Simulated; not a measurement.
# SiHCl2O2 (SMILES [O][Si](O)(Cl)Cl): UB3LYP/6-31G(d) (Cartesian functions)

Aim: the vertical doublet–quartet gap of SiHCl2O2 at UB3LYP/6-31G* (Cartesian functions), from 2 runs. 

The calculation is run with an electronic-structure code.

58 further runs of the same task are left out: 7 that didn't finish, 51 set aside as unsound or not needed. Runs told in other sessions of the task aren't counted.

## Step 1: The molecule

The species is SiHCl2O2 (6 atoms), meant as a doublet with charge 0. SMILES: `[O][Si](O)(Cl)Cl`. The shape is that of a PBE0-D4/def2-TZVP optimisation. This is one conformer, not always the lowest.

Bond lengths: O1–Si2 1.648 Å, Si2–O3 1.616 Å, Si2–Cl4 2.015 Å, Si2–Cl5 2.031 Å, O3–H6 0.960 Å. Angles: O1–Si2–O3 113.7°, O1–Si2–Cl4 113.2°, O1–Si2–Cl5 98.7°, O3–Si2–Cl4 105.7°, O3–Si2–Cl5 114.0°, Cl4–Si2–Cl5 111.7°, Si2–O3–H6 117.6°.

## Step 2: The energy at UB3LYP/6-31G(d) (Cartesian functions)

Contents of run.yaml:

```yaml
basis:
  gaussian:
    orbitals: "6-31G*"
crystal:
  periodic: [false, false, false]
  atoms:
    - {symbol: O, position_ang: [-1.226100, 0.180900, 1.211600]}
    - {symbol: Si, position_ang: [-0.270900, 0.041200, -0.123700]}
    - {symbol: O, position_ang: [1.051900, -0.855800, 0.114900]}
    - {symbol: Cl, position_ang: [-1.218400, -0.789200, -1.696000]}
    - {symbol: Cl, position_ang: [0.111400, 2.012000, -0.434200]}
    - {symbol: H, position_ang: [1.594100, -0.653200, 0.881200]}
magnetization:
  spin_polarized: true
  initial_magnetization: 1
hamiltonian:
  xc: {name: B3LYP}
accuracy: high
output: {orbitals: {seedname: orbitals}}
```

The run is started by

```bash
dft run run.yaml --threads 1 --pin off --max-ram 3480MiB --events-out events.jsonl --progress --plain --runs-dir runs
```

The log of the run:

```text
Warning: RAYON_NUM_THREADS=1 ignored (pool sized by the plan → 1); use --threads N
Functional definition: B3LYP
  name "B3LYP"
  parameter a0 = 0.2
  parameter ax = 0.72
  parameter ac = 0.81
  exchange = (1 - a0 - ax)*slater_x + ax*b88_x + a0*exact_x
  correlation = (1 - ac)*vwn_rpa_c + ac*lyp_c
1806 factors; integrals over basis functions are off by at most 5.0e-9 eV
mean field evaluation 1: about -37020.3825 eV, gradient 5.7e1 eV
mean field evaluation 2: about -36882.2781 eV, gradient 1.5e2 eV
mean field evaluation 4: about -37032.1308 eV, gradient 2.9e1 eV
mean field evaluation 8: about -37035.5056 eV, gradient 7.4e-1 eV
mean field evaluation 16: about -37035.5975 eV, gradient 4.6e-2 eV
mean field evaluation 32: about -37035.5985 eV, gradient 4.6e-5 eV
mean field -37035.59853399 eV, -1361.0331424940 hartree, gradient 3.9e-8 eV, S^2 0.753204; 2 other end points of the search recorded, 0 dependent functions left out
reference -37035.59857169 eV, -1361.0331438792 hartree; 33, 32 occupied and 56, 57 virtual orbitals, 1806 factors
Total energy: -37035.59857169 eV, -1361.0331438792 hartree
```

Wall time 32 s (1 thread of Arm Neoverse V2, shared host); peak memory 0.51 GiB.

## Step 3: The quartet, same level

Changes to run.yaml since step 2:

```diff
@@ -1,4 +1 @@
-basis:
-  gaussian:
-    orbitals: "6-31G*"
 crystal:
@@ -12,5 +9,8 @@
     - {symbol: H, position_ang: [1.594100, -0.653200, 0.881200]}
+basis:
+  gaussian:
+    orbitals: "6-31G*"
 magnetization:
   spin_polarized: true
-  initial_magnetization: 1
+  initial_magnetization: 3
 hamiltonian:
@@ -18,2 +18,3 @@
 accuracy: high
-output: {orbitals: {seedname: orbitals}}
+output:
+  orbitals: {seedname: orbitals}
```

The run is started by

```bash
dft run run.yaml --threads 1 --pin off --max-ram 3480MiB --events-out events.jsonl --progress --plain --runs-dir runs
```

The log of the run, shortened:

```text
Warning: RAYON_NUM_THREADS=1 ignored (pool sized by the plan → 1); use --threads N
[... 2 set-up lines as earlier in the session ...]
[...]
1807 factors; integrals over basis functions are off by at most 5.0e-9 eV
[...]
mean field -37027.92859280 eV, -1360.7512773540 hartree, gradient 5.6e-8 eV, S^2 3.763193; 7 other end points of the search recorded, 0 dependent functions left out
reference -37027.92863071 eV, -1360.7512787471 hartree; 34, 31 occupied and 55, 58 virtual orbitals, 1807 factors
Total energy: -37027.92863071 eV, -1360.7512787471 hartree
```

It took 59 s on 1 thread of Arm Neoverse V2, shared host; peak memory 0.51 GiB.

## Step 4: Summary of results

Level: UB3LYP/6-31G* (Cartesian functions).

| quantity | value |
| --- | --- |
| doublet: total energy | -1361.03314 Eh |
| doublet: HOMO energy (highest over α and β) | -9.00 eV |
| doublet: LUMO energy (lowest over α and β) | -5.72 eV |
| doublet: ⟨S²⟩ | 0.753 |
| quartet: total energy | -1360.75128 Eh |
| quartet: HOMO energy (highest over α and β) | -1.49 eV |
| quartet: ⟨S²⟩ | 3.763 |
| vertical energy of the quartet above the doublet | 7.670 eV |

What this shows: At this shape the quartet lies 7.67 eV (740 kJ/mol) above the doublet.
